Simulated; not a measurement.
# Sc2Hg: a trial structure relaxed

Where does Sc2Hg go from the start given, Li2Pt type (P6/mmm, No. 191)?

Program: an electronic-structure code. Level of theory: DFT PBE, scalar-relativistic, plane waves, PAW. These are calculated values, not measurements.

## 1. The starting structure

Symmetry: P6/mmm, No. 191, hexagonal system. Conventional cell: a = 4.891 Å, b = 4.891 Å, c = 3.109 Å, α = 90.00°, β = 90.00°, γ = 120.00°. Sc (site symmetry -6m2) has 5 Sc at 2.82 to 3.11 Å and 6 Hg at 3.22 Å as nearest neighbours. Around Hg (site symmetry 6/mmm) lie 2 Hg at 3.11 Å and 12 Sc at 3.22 Å.

Structure file:

```
Sc Hg
1.0
     4.89056    0.00000    0.00000
    -2.44528    4.23535    0.00000
     0.00000    0.00000    3.10888
Sc Hg
2 1
Direct
  0.33333 0.66667 0.50000
  0.66667 0.33333 0.50000
  0.00000 0.00000 0.00000
```

## 2. Probe: one point at the start

input.yaml

```yaml
crystal:
  lattice:
    - [4.8905595587, 0.0, 0.0]
    - [-2.4452797793, 4.2353488167, 0.0]
    - [0.0, 0.0, 3.1088824979]
  atoms:
    - { symbol: Sc, position: [0.3333333333, 0.6666666667, 0.5] }
    - { symbol: Sc, position: [0.6666666667, 0.3333333333, 0.5] }
    - { symbol: Hg, position: [0.0, 0.0, 0.0] }
basis:
  ecutwfc: 420
kpoints:
  mp_grid: { grid: [6, 6, 6] }
hamiltonian:
  xc: pbe
scf:
  occupations: { method: gaussian, width: 0.1 }
  lower_state_search: "off"
output:
  forces: true
  stress: true
  eigenvalues: true
```

Run with:

```sh
$ dft run input.yaml --threads 1 --pin off --max-ram 2560MiB --backend cpu --events-out ev --progress --plain --runs-dir out
```

Standard output, shortened:

```text
[...]
SCF converged after 6 iterations
Free energy (F): -18085.115283 eV
[...]
E sigma→0 (E₀):  -18085.107403 eV
Entropy (-TS):   -0.015761 eV (-5.254 meV/atom)
Fermi energy:    13.216265 eV
[...]
--- Forces (eV/Å), atoms counted from 1 ---
  atom   1  Sc     0.00000000     0.00000000    -0.00000000
  atom   2  Sc    -0.00000000    -0.00000000     0.00000000
  atom   3  Hg     0.00000000     0.00000000     0.00000000
[...]
--- Stress (GPa, compression-positive) ---
        1.422866       0.000000       0.000000
        0.000000       1.422866       0.000000
        0.000000       0.000000      -2.897470
  P = ⅓ Tr σ = -0.0172 GPa (-0.172 kbar)
--- Band table (eV; the first three rows and the last of 28) ---
  k-point 0: bands = ["-102.0567", "-50.4560", "-50.4560", "-50.4512", "-36.5606", "-36.4011", "-15.4454", "-15.4454", "-14.9647", "-14.9402", "-14.9402", "-14.8470", "5.0525", "5.7805", "6.0325", "6.0325", "6.4927", "6.4927", "12.0168", "12.0168", "12.7573", "13.6167", "13.8634", [...]
[...]
```

Run time: 2.5 s. Hardware: 1 thread of Arm Neoverse V2, shared host; peak memory 0.34 GiB.

From the probe: pressure 0.0 GPa, largest force 0.00 eV/Å, gap on this mesh none (metal). By this gap the next run takes a mesh of 12×12×14.

## 3. Full relaxation

Edit input.yaml of step 2 so:

```diff
@@ -12,3 +12,3 @@
 kpoints:
-  mp_grid: { grid: [6, 6, 6] }
+  mp_grid: { grid: [12, 12, 14] }
 hamiltonian:
@@ -17,3 +17,2 @@
   occupations: { method: gaussian, width: 0.1 }
-  lower_state_search: "off"
 output:
@@ -22 +21,6 @@
   eigenvalues: true
+relax:
+  adjacent_minimum: "off"
+  f_tol: 0.01
+  max_steps: 80
+  cell: { stress_tol: 0.05 }
```

Run with:

```sh
$ dft run input.yaml --threads 1 --pin off --max-ram 2560MiB --backend cpu --events-out ev --progress --plain --runs-dir out
```

Standard output:

```text
Warning: RAYON_NUM_THREADS=1 ignored (pool sized by the plan → 1); use --threads N
Engine: dft, aarch64-unknown-linux-gnu
Pseudopotentials: kind: paw
Pseudopotential: Sc, paw, valence charge 11, recommended cutoff 420 eV (normal), Sc.paw
Pseudopotential: Hg, paw, valence charge 20, recommended cutoff 420 eV (normal), Hg.paw
Functional definition: PBE
  parameter kappa = 0.804
  parameter beta = 0.06672455060314922
  exchange = pbe_x(kappa = kappa, mu = beta*pi^2/3)
  correlation = pbe_c(beta = beta)
Crystal: 3 atoms, lattice volume = 64.395 Å³
Basis set: ecut = 420 eV, 1241 PW (Γ), exchange–correlation on 72×72×48 points (8 copies of the dense FFT grid, shifted against one another)
Bands: 26, of which v1, the nominal top of the filled ones, is band 21 counted from 1 (20 counted from 0)
Symmetry: 24 space group operations
Space group: P6/mmm (ITA 191), of the structure as read, at distance tolerance 4.0e-5 Å
k-points: 152 of 2016
Non-local potential: Sc, projectors of the file, l = 0: 3, l = 1: 2, l = 2: 3, l = 3: 1
Non-local potential: Hg, projectors of the file, l = 0: 3, l = 1: 2, l = 2: 2, l = 3: 1
PAW form: soft (Blöchl's): semilocal exchange-correlation on the pseudo side does not see the compensation charge
PAW one-centre angular grid: Sc, 590 points (default); XC on 64 Gauss nodes
PAW one-centre angular grid: Hg, 590 points (default); XC on 64 Gauss nodes
Initial density: superposition of atomic densities (neutral atoms: chi_scale 0, normalization atom), corrected by the library's trained network
Initial wavefunctions: pseudopotential atomic-orbital guess
Functional: x = pbe(κ = 0.804, μ = 0.2195149727645171), c = pbe(β = 0.06672455060314922)
SCF iter   1: F=—  HF=-18085.112476 eV  |F-HF|=—  |Δ(HF+E_count)|=         —  Δρ=2.91e-3  dr2=7.24e-3  ethr=1.77e-3  ⟨swp⟩=3.5  Hψ=13206  notcnv=0
preconditioner: auto → Kerker (q_TF=auto, 2.541 Å⁻¹)  [metal: Δε(μ)=0.014 eV  Ē_g=6.254 eV  σ=0.100 eV  W_gap=0.08  n_scr=20 (ndim 8)  ℏωp=19.6 eV  f_vac=0.000  D(μ)=3.86/eV (n_scr^D=44)]
SCF iter   2: F=—  HF=-18085.112843 eV  |F-HF|=—  |Δ(HF+E_count)|=   3.67e-4  Δρ=1.70e-3  dr2=2.71e-3  ethr=1.72e-5  ⟨swp⟩=2.0  Hψ=5523  notcnv=0
SCF iter   3: F=—  HF=-18085.112676 eV  |F-HF|=—  |Δ(HF+E_count)|=   1.67e-4  Δρ=3.72e-4  dr2=7.89e-5  ethr=6.45e-6  ⟨swp⟩=2.0  Hψ=5091  notcnv=0
SCF iter   4: F=—  HF=-18085.112672 eV  |F-HF|=—  |Δ(HF+E_count)|=   4.09e-6  Δρ=9.80e-5  dr2=7.73e-6  ethr=1.88e-7  ⟨swp⟩=2.9  Hψ=7213  notcnv=0
SCF iter   5: F=—  HF=-18085.112672 eV  |F-HF|=—  |Δ(HF+E_count)|=   4.21e-8  Δρ=2.18e-5  dr2=3.35e-7  ethr=1.84e-8  ⟨swp⟩=2.0  Hψ=5312  notcnv=0
SCF iter   6: F=-18085.112672 eV  HF=-18085.112672 eV  |F-HF|=3.77e-9  |Δ(HF+E_count)|=  2.36e-10  Δρ=6.38e-6  dr2=2.34e-8  ethr=2.38e-10  ⟨swp⟩=5.3  Hψ=14836  notcnv=0
SCF 1 converged in 6 iterations: F = -18085.112672 eV  dr2 = 2.34e-8
relax step   1: F+E_penalty+E_count = -18085.11267190 eV  Δ(F+E_penalty+E_count) = +0.000e0 eV  max|allowed force component| = 6.168e-17 eV/Å  Δτ_max = 0.0000 Å  P = -0.018 GPa  Ω = 64.395 Å³  (6 SCF iters, dr2 threshold 1.00e-7 eV, accepted)
Crystal: 3 atoms, lattice volume = 63.745 Å³
Basis set: ecut = 420 eV, 1251 PW (Γ), exchange–correlation on 72×72×48 points (8 copies of the dense FFT grid, shifted against one another)
Initial density: handed on by an earlier stage of this run
Initial wavefunctions: those handed on with the density
iter 1 solved again at ethr=7.59e-5 eV; its pass at ethr=3.10e-3 eV (dr2=3.19e-2 eV) is discarded
SCF iter   1: F=—  HF=-18085.153720 eV  |F-HF|=—  |Δ(HF+E_count)|=         —  Δρ=5.46e-3  dr2=3.18e-2  ethr=7.59e-5  ⟨swp⟩=1.0  Hψ=20869  notcnv=0
preconditioner: auto → Kerker (q_TF=auto, 2.545 Å⁻¹)  [metal: Δε(μ)=0.004 eV  Ē_g=6.208 eV  σ=0.100 eV  W_gap=0.02  n_scr=14 (ndim 8)  ℏωp=19.7 eV  f_vac=0.000  D(μ)=3.72/eV (n_scr^D=32)]
SCF iter   2: F=—  HF=-18085.148004 eV  |F-HF|=—  |Δ(HF+E_count)|=   5.72e-3  Δρ=3.00e-3  dr2=1.19e-2  ethr=7.57e-5  ⟨swp⟩=1.1  Hψ=3960  notcnv=0
SCF iter   3: F=—  HF=-18085.144613 eV  |F-HF|=—  |Δ(HF+E_count)|=   3.39e-3  Δρ=6.09e-4  dr2=5.11e-4  ethr=2.84e-5  ⟨swp⟩=2.0  Hψ=4531  notcnv=0
SCF iter   4: F=—  HF=-18085.144477 eV  |F-HF|=—  |Δ(HF+E_count)|=   1.37e-4  Δρ=1.61e-4  dr2=1.71e-5  ethr=1.22e-6  ⟨swp⟩=2.0  Hψ=5220  notcnv=0
SCF iter   5: F=—  HF=-18085.144473 eV  |F-HF|=—  |Δ(HF+E_count)|=   3.04e-6  Δρ=2.64e-5  dr2=4.02e-7  ethr=4.07e-8  ⟨swp⟩=2.1  Hψ=5148  notcnv=0
SCF iter   6: F=-18085.144474 eV  HF=-18085.144474 eV  |F-HF|=3.86e-9  |Δ(HF+E_count)|=   1.06e-7  Δρ=7.02e-6  dr2=2.89e-8  ethr=7.14e-10  ⟨swp⟩=5.2  Hψ=14927  notcnv=0
SCF 2 converged in 6 iterations: F = -18085.144474 eV  dr2 = 2.89e-8
relax step   2: F+E_penalty+E_count = -18085.14447358 eV  Δ(F+E_penalty+E_count) = -3.180e-2 eV  max|allowed force component| = 1.326e-16 eV/Å  Δτ_max = 0.0000 Å  P = +0.983 GPa  Ω = 63.745 Å³  energy of the carried Pulay correction = +1.354e-4 eV  (6 SCF iters, dr2 threshold 3.00e-7 eV, accepted)
Crystal: 3 atoms, lattice volume = 64.978 Å³
Basis set: ecut = 420 eV, 1289 PW (Γ), exchange–correlation on 72×72×48 points (8 copies of the dense FFT grid, shifted against one another)
iter 1 solved again at ethr=3.52e-5 eV; its pass at ethr=3.10e-3 eV (dr2=1.48e-2 eV) is discarded
SCF iter   1: F=—  HF=-18085.151595 eV  |F-HF|=—  |Δ(HF+E_count)|=         —  Δρ=2.90e-3  dr2=1.49e-2  ethr=3.52e-5  ⟨swp⟩=1.0  Hψ=19764  notcnv=0
preconditioner: auto → Kerker (q_TF=auto, 2.537 Å⁻¹)  [metal: Δε(μ)=0.005 eV  Ē_g=6.287 eV  σ=0.100 eV  W_gap=0.03  n_scr=14 (ndim 8)  ℏωp=19.5 eV  f_vac=0.000  D(μ)=3.75/eV (n_scr^D=32)]
SCF iter   2: F=—  HF=-18085.149028 eV  |F-HF|=—  |Δ(HF+E_count)|=   2.57e-3  Δρ=1.45e-3  dr2=4.78e-3  ethr=3.52e-5  ⟨swp⟩=1.3  Hψ=4037  notcnv=0
SCF iter   3: F=—  HF=-18085.147797 eV  |F-HF|=—  |Δ(HF+E_count)|=   1.23e-3  Δρ=3.67e-4  dr2=2.29e-4  ethr=1.14e-5  ⟨swp⟩=2.0  Hψ=5060  notcnv=0
SCF iter   4: F=—  HF=-18085.147736 eV  |F-HF|=—  |Δ(HF+E_count)|=   6.13e-5  Δρ=7.68e-5  dr2=5.94e-6  ethr=5.46e-7  ⟨swp⟩=2.0  Hψ=5049  notcnv=0
SCF iter   5: F=—  HF=-18085.147734 eV  |F-HF|=—  |Δ(HF+E_count)|=   1.31e-6  Δρ=2.41e-5  dr2=4.50e-7  ethr=1.41e-8  ⟨swp⟩=2.0  Hψ=5342  notcnv=0
SCF iter   6: F=-18085.147734 eV  HF=-18085.147734 eV  |F-HF|=6.62e-9  |Δ(HF+E_count)|=   5.56e-8  Δρ=5.07e-6  dr2=1.72e-8  ethr=7.14e-10  ⟨swp⟩=5.0  Hψ=14709  notcnv=0
SCF 3 converged in 6 iterations: F = -18085.147734 eV  dr2 = 1.72e-8
relax step   3: F+E_penalty+E_count = -18085.14773441 eV  Δ(F+E_penalty+E_count) = -3.261e-3 eV  max|allowed force component| = 1.264e-16 eV/Å  Δτ_max = 0.0000 Å  P = -0.299 GPa  Ω = 64.978 Å³  energy of the carried Pulay correction = -1.542e-4 eV  (6 SCF iters, dr2 threshold 3.00e-7 eV, accepted)
Crystal: 3 atoms, lattice volume = 64.681 Å³
Basis set: ecut = 420 eV, 1277 PW (Γ), exchange–correlation on 72×72×48 points (8 copies of the dense FFT grid, shifted against one another)
iter 1 solved again at ethr=1.76e-6 eV; its pass at ethr=3.10e-3 eV (dr2=7.41e-4 eV) is discarded
SCF iter   1: F=—  HF=-18085.148357 eV  |F-HF|=—  |Δ(HF+E_count)|=         —  Δρ=6.75e-4  dr2=8.12e-4  ethr=1.76e-6  ⟨swp⟩=2.7  Hψ=19886  notcnv=0
preconditioner: auto → Kerker (q_TF=auto, 2.539 Å⁻¹)  [metal: Δε(μ)=0.013 eV  Ē_g=6.187 eV  σ=0.100 eV  W_gap=0.07  n_scr=14 (ndim 8)  ℏωp=19.6 eV  f_vac=0.000  D(μ)=3.75/eV (n_scr^D=32)]
SCF iter   2: F=—  HF=-18085.148223 eV  |F-HF|=—  |Δ(HF+E_count)|=   1.34e-4  Δρ=3.29e-4  dr2=2.46e-4  ethr=1.76e-6  ⟨swp⟩=1.7  Hψ=4366  notcnv=0
SCF iter   3: F=—  HF=-18085.148161 eV  |F-HF|=—  |Δ(HF+E_count)|=   6.26e-5  Δρ=8.59e-5  dr2=1.50e-5  ethr=5.87e-7  ⟨swp⟩=2.0  Hψ=4954  notcnv=0
SCF iter   4: F=—  HF=-18085.148156 eV  |F-HF|=—  |Δ(HF+E_count)|=   4.22e-6  Δρ=2.20e-5  dr2=3.87e-7  ethr=3.56e-8  ⟨swp⟩=2.0  Hψ=5164  notcnv=0
iter 5 did not close the SCF: its close was put off for the readings that it lacked (scf_convergence_deferred on its scf_iter line)
SCF iter   5: F=-18085.148156 eV  HF=-18085.148156 eV  |F-HF|=2.12e-8  |Δ(HF+E_count)|=   1.01e-7  Δρ=6.84e-6  dr2=3.67e-8  ethr=9.21e-10  ⟨swp⟩=2.0  Hψ=5338  notcnv=0
SCF iter   6: F=-18085.148156 eV  HF=-18085.148156 eV  |F-HF|=3.42e-10  |Δ(HF+E_count)|=   6.12e-9  Δρ=1.32e-6  dr2=1.06e-9  ethr=8.73e-11  ⟨swp⟩=2.1  Hψ=12703  notcnv=0
SCF 4 converged in 6 iterations: F = -18085.148156 eV  dr2 = 1.06e-9
relax step   4: F+E_penalty+E_count = -18085.14815625 eV  Δ(F+E_penalty+E_count) = -4.218e-4 eV  max|allowed force component| = 1.110e-16 eV/Å  Δτ_max = 0.0000 Å  P = -0.009 GPa  Ω = 64.681 Å³  energy of the carried Pulay correction = -8.481e-5 eV  (6 SCF iters, dr2 threshold 3.00e-7 eV, accepted)
Initial wavefunctions: pseudopotential atomic-orbital guess (no wavefunctions were taken with the density)
iter 1 solved again at ethr=6.25e-8 eV; its pass at ethr=3.10e-3 eV (dr2=2.63e-5 eV) is discarded
SCF iter   1: F=—  HF=-18085.148152 eV  |F-HF|=—  |Δ(HF+E_count)|=         —  Δρ=1.93e-4  dr2=7.75e-7  ethr=6.25e-8  ⟨swp⟩=3.0  Hψ=23129  notcnv=0
preconditioner: auto → Kerker (q_TF=auto, 2.539 Å⁻¹)  [metal: Δε(μ)=0.015 eV  Ē_g=6.209 eV  σ=0.100 eV  W_gap=0.08  n_scr=14 (ndim 8)  ℏωp=19.6 eV  f_vac=0.000  D(μ)=3.74/eV (n_scr^D=32)]
SCF iter   2: F=—  HF=-18085.148221 eV  |F-HF|=—  |Δ(HF+E_count)|=   6.92e-5  Δρ=9.81e-5  dr2=2.01e-7  ethr=1.84e-9  ⟨swp⟩=1.8  Hψ=4294  notcnv=0
SCF iter   3: F=—  HF=-18085.148243 eV  |F-HF|=—  |Δ(HF+E_count)|=   2.13e-5  Δρ=1.67e-6  dr2=3.88e-10  ethr=4.78e-10  ⟨swp⟩=2.5  Hψ=6264  notcnv=0
SCF iter   4: F=—  HF=-18085.148243 eV  |F-HF|=—  |Δ(HF+E_count)|=  9.06e-10  Δρ=3.88e-7  dr2=4.28e-11  ethr=1.00e-12  ⟨swp⟩=2.2  Hψ=7259  notcnv=0
iter 5 did not close the SCF: its close was put off for the readings that it lacked (scf_convergence_deferred on its scf_iter line)
SCF iter   5: F=-18085.148243 eV  HF=-18085.148243 eV  |F-HF|=1.09e-11  |Δ(HF+E_count)|=  1.27e-10  Δρ=8.84e-8  dr2=5.19e-12  ethr=1.00e-12  ⟨swp⟩=1.0  Hψ=3952  notcnv=0
iter 6 did not close the SCF: its close was put off for the readings that it lacked (scf_convergence_deferred on its scf_iter line)
SCF iter   6: F=-18085.148243 eV  HF=-18085.148243 eV  |F-HF|=3.64e-12  |Δ(HF+E_count)|=    0.00e0  Δρ=2.31e-8  dr2=4.70e-13  ethr=1.00e-12  ⟨swp⟩=1.0  Hψ=3952  notcnv=0
iter 7 did not close the SCF: its close was put off for the readings that it lacked (scf_convergence_deferred on its scf_iter line)
SCF iter   7: F=-18085.148243 eV  HF=-18085.148243 eV  |F-HF|=0.00e0  |Δ(HF+E_count)|=  3.64e-12  Δρ=3.21e-9  dr2=6.36e-15  ethr=1.00e-12  ⟨swp⟩=1.0  Hψ=3952  notcnv=0
iter 8 did not close the SCF: its close was put off for the readings that it lacked (scf_convergence_deferred on its scf_iter line)
SCF iter   8: F=-18085.148243 eV  HF=-18085.148243 eV  |F-HF|=3.64e-12  |Δ(HF+E_count)|=  3.64e-12  Δρ=8.00e-10  dr2=5.42e-16  ethr=1.00e-12  ⟨swp⟩=1.0  Hψ=3952  notcnv=0
SCF iter   9: F=-18085.148243 eV  HF=-18085.148243 eV  |F-HF|=0.00e0  |Δ(HF+E_count)|=    0.00e0  Δρ=2.89e-10  dr2=4.69e-17  ethr=1.00e-12  ⟨swp⟩=2.0  Hψ=9568  notcnv=0
SCF 5 converged in 9 iterations: F = -18085.148243 eV  dr2 = 4.69e-17
relax step   5: F+E_penalty+E_count = -18085.14824254 eV  Δ(F+E_penalty+E_count) = -8.629e-5 eV  max|allowed force component| = 8.943e-17 eV/Å  Δτ_max = 0.0000 Å  P = -0.011 GPa  Ω = 64.681 Å³  stress off target by 2.65e-2 GPa  SCF on the basis re-selected at this cell (its energy is not comparable with the rows above)  (9 SCF iters)
basis re-selected at this cell: Δ(F+E_penalty+E_count) = -8.629e-5 eV, ΔP = -0.002 GPa vs the last step (what re-selecting the basis moved, of the pressure what is left beyond the Pulay correction that the steps carried, after the strain that the cell walked since its last selection, with what the two solves' SCF thresholds leave and, on support functions, any second-order correction that the steps lacked; it is no measure of the basis error at this ecutwfc). This SCF's stress stands 2.65e-2 GPa from its target on what of the cell is left free (relax.cell.stress_tol is 5.00e-2 GPa) and its largest allowed force component is 8.94e-17 eV/Å (relax.f_tol is 1.00e-2 eV/Å): within both
SCF converged after 9 iterations
Free energy (F): -18085.148243 eV
Harris-Foulkes:  -18085.148243 eV  (|F-HF|=0.00e0)
Internal energy: -18085.129541 eV  (E = F + TS)
E sigma→0 (E₀):  -18085.138892 eV
Entropy (-TS):   -0.018702 eV (-6.234 meV/atom)
Fermi energy:    13.100007 eV
--- Per-component energies (eV) ---
  E_band       = -689.378891
  E_kinetic    = 1126.949976
  E_local      = -4303.107319  (includes V_loc(G=0)·N_el)
  E_nonlocal   = 238.427904
  E_hartree    = 1721.525152
  E_xc         = -430.896836
  E_vxc        = -523.158404  (∫ρ·V_xc dr)
  E_paw        = -11854.254899  (= ΣΔE_a)
  E_vpaw       = -671.542350  (= ΣTr[D̂ρ^β])
  E_aug_tail   = 0.000999  (compensation charges beyond the density's cutoff)
  E_ewald      = -4583.774516
  E_smearing   = -0.018702  (= −TS)
  E_closure    = 0.000000  (closes the sum)
  Σ components = -18085.148243   (vs F -18085.148243, Δ=0.00e0)
--- Forces (eV/Å), atoms counted from 1 ---
  atom   1  Sc     0.00000000    -0.00000000     0.00000000
  atom   2  Sc    -0.00000000     0.00000000    -0.00000000
  atom   3  Hg     0.00000000     0.00000000     0.00000000
  max |Σ_I F_I| component: 3.70e-17 eV/Å
--- Stress (GPa, compression-positive) ---
       -0.003308      -0.000000      -0.000000
        0.000000      -0.003308       0.000000
       -0.000000       0.000000      -0.026531
  P = ⅓ Tr σ = -0.0110 GPa (-0.110 kbar)
--- Band table (eV; the first three rows and the last of 152) ---
  k-point 0: bands = ["-102.1050", "-50.5036", "-50.5036", "-50.5027", "-36.6308", "-36.4998", "-15.4781", "-15.4781", "-15.0421", "-15.0421", "-14.9941", "-14.8994", "4.8215", "5.7135", "5.9701", "5.9701", "6.5340", "6.5340", "11.8471", "11.8471", "12.5671", "13.2843", "13.6933", "13.6933", "15.4344", "15.4344"]
  k-point 1: bands = ["-102.1049", "-50.5049", "-50.5034", "-50.5034", "-36.6282", "-36.4973", "-15.4751", "-15.4751", "-15.0401", "-15.0401", "-15.0175", "-14.9202", "4.9407", "5.7666", "5.9734", "5.9734", "6.4708", "6.4708", "11.9456", "11.9456", "12.6580", "13.4302", "13.6810", "13.6810", "15.3006", "15.3006"]
  k-point 2: bands = ["-102.1048", "-50.5113", "-50.5029", "-50.5029", "-36.6209", "-36.4905", "-15.4668", "-15.4668", "-15.0826", "-15.0343", "-15.0343", "-14.9782", "5.2809", "5.9311", "5.9826", "5.9826", "6.3030", "6.3030", "12.2165", "12.2165", "12.8972", "13.6291", "13.6291", "13.8575", "15.0133", "15.0133"]
  k-point 151: bands = ["-102.1038", "-50.5482", "-50.5000", "-50.5000", "-36.5145", "-36.5145", "-15.4741", "-15.3796", "-15.3796", "-15.2109", "-15.2109", "-14.9415", "5.5033", "5.5033", "6.1784", "6.1784", "6.5601", "10.1853", "11.5506", "11.8431", "11.8431", "13.6391", "13.6391", "14.5882", "15.2488", "15.4083"]
--- Relaxed structure (4 steps of the walk, 4 accepted, 1 SCFs on fresh bases) ---
  F+E_penalty+E_count = -18085.14824254 eV   max|allowed force component| = 8.943e-17 eV/Å   (the final SCF, on the basis selected at the relaxed cell)
  cell:  # Å, volume = 64.6811 Å³
    - [4.981457951987828, -2.940405086763823e-11, -7.101235590259261e-30]
    - [-2.4907289759684494, 4.314069134320164, 1.041767141518848e-18]
    - [-4.481417099178941e-34, 7.646906484843289e-19, 3.009772922054829]
  atoms:
    - { symbol: Sc, position: [0.3333333333333333, 0.6666666666666667, 0.49999999999999994] }
    - { symbol: Sc, position: [0.6666666666666667, 0.33333333333333337, 0.49999999999999994] }
    - { symbol: Hg, position: [-3.1838925890673396e-36, -5.6840948283499004e-36, 0.0] }
```

Run time: 71 s. Hardware: 1 thread of Arm Neoverse V2, shared host; peak memory 0.49 GiB.

The steps of the relaxation:

| step | E - E(step 1) (eV/cell) | largest force component (eV/Å) | pressure (GPa) | volume (Å³) |
| --- | --- | --- | --- | --- |
| 1 | 0.0000 | 0.0000 | -0.02 | 64.39 |
| 2 | -0.0318 | 0.0000 | 0.98 | 63.74 |
| 3 | -0.0351 | 0.0000 | -0.30 | 64.98 |
| 4 | -0.0355 | 0.0000 | -0.01 | 64.68 |
| 5 | -0.0356 | 0.0000 | -0.01 | 64.68 |

Step 1 is the start. Step 5 repeats the geometry before it on a plane-wave basis chosen anew for that cell, so its energy need not be comparable with the rows above.

|  | before | after | change |
| --- | --- | --- | --- |
| a (Å) | 4.891 | 4.981 | +1.9 % |
| b (Å) | 4.891 | 4.981 | +1.9 % |
| c (Å) | 3.109 | 3.010 | -3.2 % |
| volume (Å³/atom) | 21.46 | 21.56 | +0.4 % |
| shortest distance (Å) | 2.824 | 2.876 | +1.9 % |
| space group (0.01 Å) | P6/mmm | P6/mmm | same |

Forces and stress were held to the start's 24 operations: a distortion of lower symmetry was not tested.

## 4. A run with other settings

input.yaml

```yaml
crystal:
  lattice:
    - [4.981457952, 0.0, 0.0]
    - [-2.490728976, 4.3140691343, 0.0]
    - [0.0, 0.0, 3.0097729221]
  atoms:
    - { symbol: Sc, position: [0.3333333333, 0.6666666667, 0.5] }
    - { symbol: Sc, position: [0.6666666667, 0.3333333333, 0.5] }
    - { symbol: Hg, position: [0.0, 0.0, 0.0] }
basis:
  ecutwfc: 420
kpoints:
  mp_grid: { grid: [12, 12, 14] }
hamiltonian:
  xc: gga
scf:
  occupations: { method: gaussian, width: 0.1 }
  max_iter: 60
output:
  forces: true
  eigenvalues: true
  stress: true
```

Run with:

```sh
$ dft run input.yaml --threads 1 --pin off --max-ram 2560MiB --backend cpu --events-out ev --progress --plain --runs-dir out
```

Standard output:

```text
Error: YAML parse error: error: line 15 column 7: hamiltonian.xc: unknown variant `gga`, expected one of `lda`, `lda-pw`, `pw92`, `pbe`, `pbesol`, `rpbe`, `revpbe`, `blyp`, `pbe0`, `revpbe0`, `b3lyp`, `b3lyp5`, `hse06`, `wpbeh`, `hiss`, `lc_wpbe`, `cam_b3lyp`, `hf`, `r2scan`, `r2scanh`, `r2scan0`, `r2scan50`
  --> <input>:15:7
   |
13 |   mp_grid: { grid: [12, 12, 14] }
14 | hamiltonian:
15 |   xc: gga
   |       ^ hamiltonian.xc: unknown variant `gga`, expected one of `lda`, `lda-pw`, `pw92`, `pbe`, `pbesol`, `rpbe`, `revpbe`, `blyp`, `pbe0`, `revpbe0`, `b3lyp`, `b3lyp5`, `hse06`, `wpbeh`, `hiss`, `lc_wpbe`, `cam_b3lyp`, `hf`, `r2scan`, `r2scanh`, `r2scan0`, `r2scan50`
16 | scf:
17 |   occupations: { method: gaussian, width: 0.1 }
   |
```

It took 0.03 s on 1 thread of Arm Neoverse V2, shared host; peak memory 0.021 GiB.

## 5. Why it ended so

The run ended at the input check. Its message: «line 15 column 7: hamiltonian.xc: unknown variant `gga`, expected one of `lda`, `lda-pw`, `pw92`, `pbe`, `pbesol`, `rpbe`, `revpbe`, `blyp`, ...»

The suspect setting: hamiltonian.xc is gga. No functional of that name is defined in this program.

Remedy: set hamiltonian.xc to pbe. Any name on the list would pass the check; a listed functional of a like name need not be the same functional.

## 6. Results

Formation energies count from the elements, computed with the same settings in runs not shown here.

```
                          quantity                                                                       value
                              cell  a = 4.981 Å, b = 4.981 Å, c = 3.010 Å, α = 90.00°, β = 90.00°, γ = 120.00°
                       space group                                                            P6/mmm (No. 191)
                            volume                                                               21.56 Å³/atom
                   gap on the mesh                                                                none (metal)
formation energy from the elements                                                              -0.025 eV/atom
```

In words: The space group stayed P6/mmm, and from the first guess the volume went from 21.46 to 21.56 Å³/atom. With -0.03 eV/atom it lies under the elements, which doesn't yet make it stable against other compounds of them. The runs treat Hg without spin-orbit coupling.
